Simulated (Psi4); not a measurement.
# CH3BFNO (SMILES NC1(F)BO1) at B2PLYP/6-31G(d) (density fitting for correlation, spherical functions)

What is the energy change on altering one bond length of CH3BFNO at B2PLYP/6-31G* (density fitting for correlation, spherical functions)? 

The calculation is run with Psi4 1.11.

4 further runs of the same task are left out: 3 that didn't finish, 1 set aside as unsound or not needed.

### Step 1. The structure to begin with

The species is CH3BFNO (8 atoms), meant as a singlet with charge 0. As SMILES, `NC1(F)BO1`. The coordinates come from a PBE0-D4/def2-TZVP relaxation. This is one conformer, not always the lowest.

Bond lengths: N1–C2 1.387 Å, C2–F3 1.372 Å, C2–B4 1.510 Å, C2–O5 1.462 Å, B4–O5 1.335 Å, N1–H6 1.009 Å, N1–H7 1.013 Å, B4–H8 1.182 Å. Some angles: N1–C2–F3 113.8°, N1–C2–B4 127.1°, N1–C2–O5 115.3°, F3–C2–B4 118.6°, F3–C2–O5 108.3°, B4–C2–O5 53.3°, C2–B4–O5 61.5°, C2–O5–B4 65.2°, C2–N1–H6 112.2°, C2–N1–H7 112.6°.

### Step 2. A single-point energy at B2PLYP/6-31G(d) (density fitting for correlation, spherical functions)

Contents of calc.inp:

```
memory 2200 MB

molecule mol {
  0 1
  N     -0.431000     1.148400     0.184600
  C      0.054100    -0.061200    -0.289600
  F      0.122100    -0.132700    -1.658300
  B      0.337600    -1.307200     0.515100
  O      1.346900    -0.473000     0.255300
  H     -1.439500     1.170100     0.211400
  H     -0.075300     1.941600    -0.336200
  H      0.177200    -2.343100     1.061900
  symmetry c1
  no_reorient
  no_com
}

set {
  basis 6-31G*
  puream true
  e_convergence 1e-09
  d_convergence 1e-08
  scf_type pk
  dft_radial_points 99
  dft_spherical_points 590
  num_frozen_docc 5
}

energy_value, wavefunction = energy("b2plyp", return_wfn=True)
print_variables()
```

Launch:

```console
psi4 -n 1 calc.inp calc.out
```

calc.out:

```text
[...]
  Running in c1 symmetry.
[...]
  Nuclear repulsion =  167.411286225685387
[...]
  Multiplicity = 1
[...]
  Nalpha       = 19
  Nbeta        = 19
[...]
    Number of basis functions: 76
[...]
   @RKS iter   1:  -293.90271669874545   -4.00377e-01   7.83387e-03 DIIS/ADIIS
[...]
   @RKS iter  12:  -294.04709244756378   -6.19593e-12   6.81653e-09 DIIS
[...]
    Orbital Energies [Eh]
    ---------------------
    Doubly Occupied:
       1A    -25.353047     2A    -19.774614     3A    -14.851423
       4A    -10.767740     5A     -7.148914     6A     -1.372639
       7A     -1.215476     8A     -1.034162     9A     -0.733956
      10A     -0.640987    11A     -0.614558    12A     -0.588707
      13A     -0.561844    14A     -0.514914    15A     -0.501157
      16A     -0.455725    17A     -0.430708    18A     -0.348098
      19A     -0.337525
[...]
  @RKS Final Energy:  -294.04709244756378
   => Energetics <=
    Nuclear Repulsion Energy =            167.4112862256853873
    One-Electron Energy =                -735.8059391342835625
    Two-Electron Energy =                 291.8926281998657828
    DFT Exchange-Correlation Energy =     -17.5450677388314702
    Empirical Dispersion Energy =           0.0000000000000000
    VV10 Nonlocal Energy =                  0.0000000000000000
    Total Energy =                       -294.0470924475637844
[...]
 Multipole Moments:
 ------------------------------------------------------------------------------------
     Multipole            Electronic (a.u.)      Nuclear  (a.u.)        Total (a.u.)
 ------------------------------------------------------------------------------------
 L = 1.  Multiply by 2.5417464519 to convert [e a0] to [Debye]
 Dipole X            :        -18.8344979           18.0130584           -0.8214395
 Dipole Y            :          5.9373755           -5.8092071            0.1281684
 Dipole Z            :         18.7053345          -18.5478509            0.1574836
 Magnitude           :                                                    0.8461626
[...]
```

Run time: 17 s. Hardware: 1 thread of AMD EPYC 7R43 (Zen 3), shared host; peak memory 1.1 GiB.

### Step 3. The distorted shape

Contents of ch3bfno.dat:

```
memory 2200 mb

molecule m {
  0 1
  N     -0.503778     1.329872     0.255742
  C      0.054100    -0.061200    -0.289600
  F      0.122100    -0.132700    -1.658300
  B      0.337600    -1.307200     0.515100
  O      1.346900    -0.473000     0.255300
  H     -1.512278     1.351572     0.282542
  H     -0.148078     2.123072    -0.265058
  H      0.177200    -2.343100     1.061900
  symmetry c1
}

set puream true
set e_convergence 1e-09
set d_convergence 1e-08
set scf_type pk
set dft_radial_points 99
set dft_spherical_points 590
set num_frozen_docc 5

energy_value, wavefunction = energy('b2plyp/6-31G*', return_wfn=True)
```

Launch:

```console
psi4 -i ch3bfno.dat -o ch3bfno.out -n 1
```

ch3bfno.out:

```text
[...]
  Running in c1 symmetry.
[...]
  Nuclear repulsion =  162.172174828222012
[...]
  Multiplicity = 1
[...]
  Nalpha       = 19
  Nbeta        = 19
[...]
    Number of basis functions: 76
[...]
   @RKS iter   1:  -293.87517160441615   -6.63596e-01   7.96639e-03 DIIS/ADIIS
[...]
   @RKS iter  12:  -294.02496615380727   -7.84439e-12   6.95976e-09 DIIS
[...]
    Orbital Energies [Eh]
    ---------------------
    Doubly Occupied:
       1A    -25.365121     2A    -19.787161     3A    -14.854088
       4A    -10.786102     5A     -7.157781     6A     -1.379185
       7A     -1.223013     8A     -0.982958     9A     -0.738554
      10A     -0.633996    11A     -0.597164    12A     -0.582684
      13A     -0.557812    14A     -0.523675    15A     -0.502793
      16A     -0.454487    17A     -0.432522    18A     -0.351617
      19A     -0.331460
[...]
  @RKS Final Energy:  -294.02496615380727
   => Energetics <=
    Nuclear Repulsion Energy =            162.1721748282220119
    One-Electron Energy =                -725.3238330180896583
    Two-Electron Energy =                 286.6242995343680491
    DFT Exchange-Correlation Energy =     -17.4976074983076160
    Empirical Dispersion Energy =           0.0000000000000000
    VV10 Nonlocal Energy =                  0.0000000000000000
    Total Energy =                       -294.0249661538072701
[...]
 Multipole Moments:
 ------------------------------------------------------------------------------------
     Multipole            Electronic (a.u.)      Nuclear  (a.u.)        Total (a.u.)
 ------------------------------------------------------------------------------------
 L = 1.  Multiply by 2.5417464519 to convert [e a0] to [Debye]
 Dipole X            :          1.3289257           -2.0602217           -0.7312960
 Dipole Y            :         -2.5229375            2.4930821           -0.0298554
 Dipole Z            :         -2.2323368            2.3368360            0.1044992
 Magnitude           :                                                    0.7393276
[...]
```

Run time: 17 s. Hardware: 1 thread of AMD EPYC 7R43 (Zen 3), shared host; peak memory 1.1 GiB.

### Step 4. Summary of results

Level: B2PLYP/6-31G* (density fitting for correlation, spherical functions), 5 core orbitals frozen.

| quantity | value |
| --- | --- |
| first shape: total energy | -294.28104 Eh |
| first shape: HOMO energy (SCF part's orbitals) | -9.18 eV |
| first shape: LUMO energy (SCF part's orbitals) | 1.25 eV |
| first shape: HOMO–LUMO gap (SCF part's orbitals) | 10.44 eV |
| distorted shape: total energy | -294.26128 Eh |
| distorted shape: HOMO energy (SCF part's orbitals) | -9.02 eV |
| distorted shape: LUMO energy (SCF part's orbitals) | 1.06 eV |
| distorted shape: HOMO–LUMO gap (SCF part's orbitals) | 10.08 eV |
| energy change with the N1–C2 bond stretched from 1.387 to 1.595 Å | 0.538 eV |

What this shows: With the N1–C2 bond stretched from 1.387 to 1.595 Å the energy rises by 0.54 eV (12.4 kcal/mol). The first shape isn't relaxed at this level, so the change isn't measured from a minimum.
